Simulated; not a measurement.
This script for the DFT code, driven from Python starts 5 runs on BrHZn, SMILES [ZnH][Br]. What input does the engine get in each?

`relaxed_scan_brhzn.py`
```python
"""Relaxed scan of one distance in BrHZn."""

from dataclasses import dataclass
import warnings

import dft as az
from ase import Atoms
import numpy as np


@dataclass(frozen=True)
class Options:
    basis: str = "def2-SVP"
    xc: str = "B3LYP"


cfg = Options()

warnings.simplefilter("ignore", az.DeckWarning)

atoms = Atoms(["Zn", "Br", "H"], positions=[
    (-0.2432, -0.0123, -0.1428),
    (1.611, 0.691, 0.9594),
    (-1.3787, -0.7435, -0.8298),
])
mol = az.Crystal.molecule_from_ase(atoms)

calc = (
    mol.calculation()
    .basis(gaussian=cfg.basis)
    .functional(cfg.xc)
)
symbols = [site.symbol for site in mol.cartesian_sites]
pairs = [(0, 1), (0, 2)]
print("held (A)   E (eV)        ", "  ".join(f"{symbols[i]}{i}-{symbols[j]}{j}" for i, j in pairs))
for length in [1.39, 1.52, 1.64, 1.82, 2.05]:
    r = calc.relax(constraints=[az.DistanceConstraint((0, 2), at=length)], force_tolerance=0.02, max_steps=60).run().report
    xyz = np.array(r["positions_ang"])
    print(f"{length:6.2f} {r['free_energy_ev']:14.5f}  ", "  ".join(f"{np.linalg.norm(xyz[i] - xyz[j]):.3f}" for i, j in pairs))
```

Run 1:
```yaml
crystal:
  periodic: [false, false, false]
  atoms:
    - { symbol: Zn, position_ang: [-0.2432, -0.0123, -0.1428] }
    - { symbol: Br, position_ang: [1.611, 0.691, 0.9594] }
    - { symbol: H, position_ang: [-1.3787, -0.7435, -0.8298] }
basis:
  gaussian:
    orbitals: def2-SVP
hamiltonian:
  xc: b3lyp
relax:
  f_tol: 0.02
  max_steps: 60
  constraints:
    - { distance: [0, 2], at: 1.39 }
```

Run 2, against run 1:
```diff
-    - { distance: [0, 2], at: 1.39 }
+    - { distance: [0, 2], at: 1.52 }
```

Run 3, against run 1:
```diff
-    - { distance: [0, 2], at: 1.39 }
+    - { distance: [0, 2], at: 1.64 }
```

Run 4, against run 1:
```diff
-    - { distance: [0, 2], at: 1.39 }
+    - { distance: [0, 2], at: 1.82 }
```

Run 5, against run 1:
```diff
-    - { distance: [0, 2], at: 1.39 }
+    - { distance: [0, 2], at: 2.05 }
```

```console
$ python relaxed_scan_brhzn.py
held (A)   E (eV)         Zn0-Br1  Zn0-H2
  1.39  -118470.11714   2.257  1.390
  1.52  -118470.27254   2.259  1.520
  1.64  -118470.20413   2.257  1.640
  1.82  -118469.88981   2.258  1.820
  2.05  -118469.32134   2.261  2.050
```

What to keep in mind:
- Total energies depend on the basis set; only differences at equal settings carry meaning.
- The energies are electronic: no zero-point or thermal terms, and the basis set is short of its limit.
- b3lyp holds the VWN-RPA fit, as in Gaussian; the form of ORCA and Turbomole is b3lyp5.
- The script silences the warnings on its input, which a real study should read.
- Hardware and time: 56 s on 1 thread of Arm Neoverse V1 (shared host), peak memory 0.22 GiB.
